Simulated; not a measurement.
# Sn3GeO4: the band gap up the ladder of functionals

One table from this session's results is given with a row withheld; the runs are named, their logs left out.

The runs shown are made with an electronic-structure code. PAW datasets, plane waves. Spin-unpolarised throughout. Whether this structure exists isn't addressed.

## The structure to begin with

The cell was relaxed beforehand with r2SCAN+rVV10.

Space group Pmm2 (No. 25), orthorhombic; conventional cell a = 3.856 Å, b = 7.218 Å, c = 4.689 Å, 16.31 Å³ an atom. Sn has 4 O at 2.18–2.23 Å; Sn has 4 O at 2.23–2.24 Å; O has 4 Sn at 2.20–2.23 Å; O has 1 Ge at 2.01 Å and 3 Sn at 2.23–2.24 Å; Ge has 4 O at 2.01–2.12 Å.

The structure in full:

```
Sn O Ge
1.0
     3.85571    0.00000    0.00000
     0.00000    7.21782    0.00000
     0.00000    0.00000    4.68931
Sn O Ge
3 4 1
Cartesian
  1.9279 5.3702 3.5430
  0.0000 0.0000 1.1639
  1.9279 1.8477 3.5430
  1.9279 0.0000 0.0392
  0.0000 5.3237 -0.0285
  1.9279 3.6089 0.1314
  0.0000 1.8941 -0.0285
  0.0000 3.6089 1.0150
```

The first run:

Input file input.yaml:

```yaml
crystal:
  lattice:
    - [3.855706738, 0.0, 0.0]
    - [0.0, 7.2178216733, 0.0]
    - [0.0, 0.0, 4.6893105543]
  atoms:
    - { symbol: Sn, position: [0.5, 0.7440145279, 0.7555525989] }
    - { symbol: Sn, position: [0.0, 0.0, 0.2482088006] }
    - { symbol: O, position: [0.5, 0.0, 0.0083677849] }
    - { symbol: O, position: [0.0, 0.7375789418, -0.0060767699] }
    - { symbol: Sn, position: [0.5, 0.2559854721, 0.7555525989] }
    - { symbol: Ge, position: [0.0, 0.5, 0.2164589325] }
    - { symbol: O, position: [0.5, 0.5, 0.0280128241] }
    - { symbol: O, position: [0.0, 0.2624210582, -0.0060767699] }
kpoints:
  mp_grid: { grid: [6, 4, 6] }
  band_path:
    path:
      - [[0.0, 0.0, 0.0], [0.5, 0.0, 0.0], [0.5, 0.5, 0.0], [0.0, 0.5, 0.0], [0.0, 0.0, 0.0], [0.0, 0.0, 0.5], [0.5, 0.0, 0.5], [0.5, 0.5, 0.5], [0.0, 0.5, 0.5], [0.0, 0.0, 0.5]]
      - [[0.5, 0.0, 0.0], [0.5, 0.0, 0.5]]
      - [[0.0, 0.5, 0.0], [0.0, 0.5, 0.5]]
      - [[0.5, 0.5, 0.0], [0.5, 0.5, 0.5]]
    npoints: 10
hamiltonian:
  xc: pbe
scf:
  occupations: { method: fermi_dirac, width: 0.02 }
  n_extra_bands: 6
output:
  forces: true
  stress: true
  eigenvalues: true
  write_density: true
  write_potential: true
  elf: true
  volumetric_format: npy
```

Run with:

```
$ dft run input.yaml --threads 4 --pin off --max-ram 6451MiB --backend cpu --events-out ev --progress --plain --runs-dir out
```

Among the steps run: PBE bands along the symmetry lines; r2SCAN at the same geometry; Single point with HSE06; Single point with PBE+SOC.

One table of the session follows, with a row left open; its other results are not shown here.

| level | gap (eV) |
| --- | --- |
| PBE | 0.12 |
| r2SCAN | 0.29 |
| HSE06 | ? |
| PBE+SOC | 0.11 |

Estimate the missing values for HSE06.

**Answer.** gap (eV): 0.56. In the column «gap (eV)» it is the highest.

Meshes: PBE 6×4×6, r2SCAN 6×4×6, HSE06 4×2×4, PBE+SOC 6×4×6

Against HSE06, PBE is short by 0.44 eV, at 22 % of it, and r2SCAN 51 %.

Caveats from the session: Warnings in the runs' records: stress scf threshold loose, stress exchange threshold loose.

Run times: 4 timed runs behind this (inputs of 8 atoms) took 9.6 to 59 s of wall time each, on 4 threads of Intel Xeon 6975P-C (Granite Rapids). Among them: PBE band structure, 9.6 s; r2SCAN single point, 12 s; HSE06 single point, 59 s. The times give a sense of scale, and aren't a controlled comparison. The hosts were shared, so the times are rough. The program was a development build.
